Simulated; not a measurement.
# CrCoH3: one candidate structure, part 2 of 2

Where does CrCoH3 go from the start given, tetragonal perovskite type (P4mm, No. 99)?

DFT PBE, scalar-relativistic, plane waves, PAW. The steps go on from the part before.

### 4 The relaxation

input.yaml reads:

```yaml
crystal:
  lattice:
    - [3.2323987121, 0.0, 0.0]
    - [0.0, 3.2323987121, 0.0]
    - [0.0, 0.0, 3.2323987121]
  atoms:
    - { symbol: Cr, position: [0.0, 0.0, 0.0], spin: 3.3 }
    - { symbol: Co, position: [0.5, 0.5, 0.5], spin: -0.19 }
    - { symbol: H, position: [0.5, 0.5, 0.0] }
    - { symbol: H, position: [0.0, 0.5, 0.5] }
    - { symbol: H, position: [0.5, 0.0, 0.5] }
basis:
  ecutwfc: 420
kpoints:
  mp_grid: { grid: [12, 12, 12] }
hamiltonian:
  xc: pbe
scf:
  occupations: { method: gaussian, width: 0.1 }
output:
  forces: true
  stress: true
  eigenvalues: true
  populations: true
magnetization:
  spin_polarized: true
relax:
  adjacent_minimum: "off"
  f_tol: 0.01
  max_steps: 80
  cell: { stress_tol: 0.05 }
```

On the command line:

```sh
dft run input.yaml --threads 1 --pin off --max-ram 2560MiB --backend cpu --events-out ev --progress --plain --runs-dir out
```

The program printed (excerpt; [...] marks lines left out):

```text
Warning: RAYON_NUM_THREADS=1 ignored (pool sized by the plan → 1); use --threads N
[...]
Pseudopotentials: kind: paw
Pseudopotential: Cr, paw, valence charge 14, recommended cutoff 420 eV (normal), Cr.paw
Pseudopotential: Co, paw, valence charge 17, recommended cutoff 420 eV (normal), Co.paw
Pseudopotential: H, paw, valence charge 1, recommended cutoff 420 eV (normal), H.paw
Functional definition: PBE
[...]
Crystal: 5 atoms, lattice volume = 33.773 Å³
Basis set: ecut = 420 eV, 691 PW (Γ), exchange–correlation on 48×48×48 points (8 copies of the dense FFT grid, shifted against one another)
Bands: 24, of which v1, the nominal top of the filled ones, is band 17 counted from 1 (16 counted from 0)
Symmetry: 48 space group operations
Space group: Pm-3m (ITA 221), of the structure as read, at distance tolerance 3.2e-5 Å
Magnetic group: BNS 221.92 (UNI 1594), of the structure as read, at distance tolerance 3.2e-5 Å
[...]
--- Relaxed structure (3 steps of the walk, 3 accepted, 1 SCFs on fresh bases) ---
  F+E_penalty+E_count = -8550.80174898 eV   max|allowed force component| = 3.042e-29 eV/Å   (the final SCF, on the basis selected at the relaxed cell)
  cell:  # Å, volume = 33.9376 Å³
    - [3.2376292249195204, -1.61296632842431e-33, -3.209883240645393e-35]
    - [-1.548768663611402e-33, 3.2376292249195204, 0.0]
    - [-3.209883240645393e-35, 0.0, 3.2376292249195204]
  atoms:
    - { symbol: Cr, position: [7.323628985193783e-36, 8.533889708992628e-38, -3.879040776017178e-37] }
    - { symbol: Co, position: [0.5, 0.5, 0.5] }
    - { symbol: H, position: [0.5, 0.5, 3.879040776662998e-38] }
    - { symbol: H, position: [-1.5981647998044433e-36, 0.5, 0.5] }
    - { symbol: H, position: [0.5, -3.1032326175462445e-38, 0.5] }
--- Löwdin populations: 5 sites ---
  site symbol       q [e]    m [muB]
     0     Cr     13.4644     3.7205
     1     Co     16.6753     0.0334
     2      H      1.2074    -0.0382
     3      H      1.2074    -0.0382
     4      H      1.2074    -0.0382
  spilling = 0.006999 (of n_electrons = 34.000000)
```

It took 48 s on 1 thread of Arm Neoverse V1, shared host; peak memory 0.42 GiB.

Step by step:

```
step  energy from step 1 (eV/cell)  largest force component (eV/Å)  pressure (GPa)  volume (Å³)
   1                        0.0000                          0.0000            0.71        33.77
   2                       -0.0001                          0.0000            0.15        33.90
   3                       -0.0001                          0.0000            0.00        33.94
   4                       -0.0004                          0.0000            0.01        33.94
```

Step 1 is the start. Step 4 repeats the geometry before it on a plane-wave basis chosen anew for that cell, so its energy need not be comparable with the rows above.

|  | before | after | change |
| --- | --- | --- | --- |
| a (Å) | 3.232 | 3.238 | +0.2 % |
| b (Å) | 3.232 | 3.238 | +0.2 % |
| c (Å) | 3.232 | 3.238 | +0.2 % |
| volume (Å³/atom) | 6.75 | 6.79 | +0.5 % |
| shortest distance (Å) | 1.616 | 1.619 | +0.2 % |
| space group (0.01 Å) | Pm-3m | Pm-3m | same |

The run keeps the 48 symmetry operations of the start, so it could not have lowered the symmetry.

Site by site:

| atom | moment in the atom's sphere (μB) | Löwdin electrons |
| --- | --- | --- |
| Cr1 | 3.09 | 13.46 |
| Co2 | 0.06 | 16.68 |
| H3 | -0.02 | 1.21 |
| H4 | -0.02 | 1.21 |
| H5 | -0.02 | 1.21 |

The Löwdin counts miss 0.24 of the 34 electrons, which the atomic orbitals do not span, so they are no charges.

### 5 Results

The summary covers parts 1 to 2. Changes of volume or cell count from the first structure of part 1.

Formation energies count from the elements, computed with the same settings in runs not shown here.

```
                          quantity                                                                      value
                              cell  a = 3.238 Å, b = 3.238 Å, c = 3.238 Å, α = 90.00°, β = 90.00°, γ = 90.00°
                       space group                                                            Pm-3m (No. 221)
                            volume                                                               6.79 Å³/atom
                   gap on the mesh                                                               none (metal)
formation energy from the elements                                                             +0.144 eV/atom
                    largest moment                                                                    3.09 μB
```

The structure ended in another space group than at the start: P4mm to Pm-3m. The formation energy of +0.14 eV/atom is positive, so the elements lie lower than this structure; another structure of the compound can lie lower.
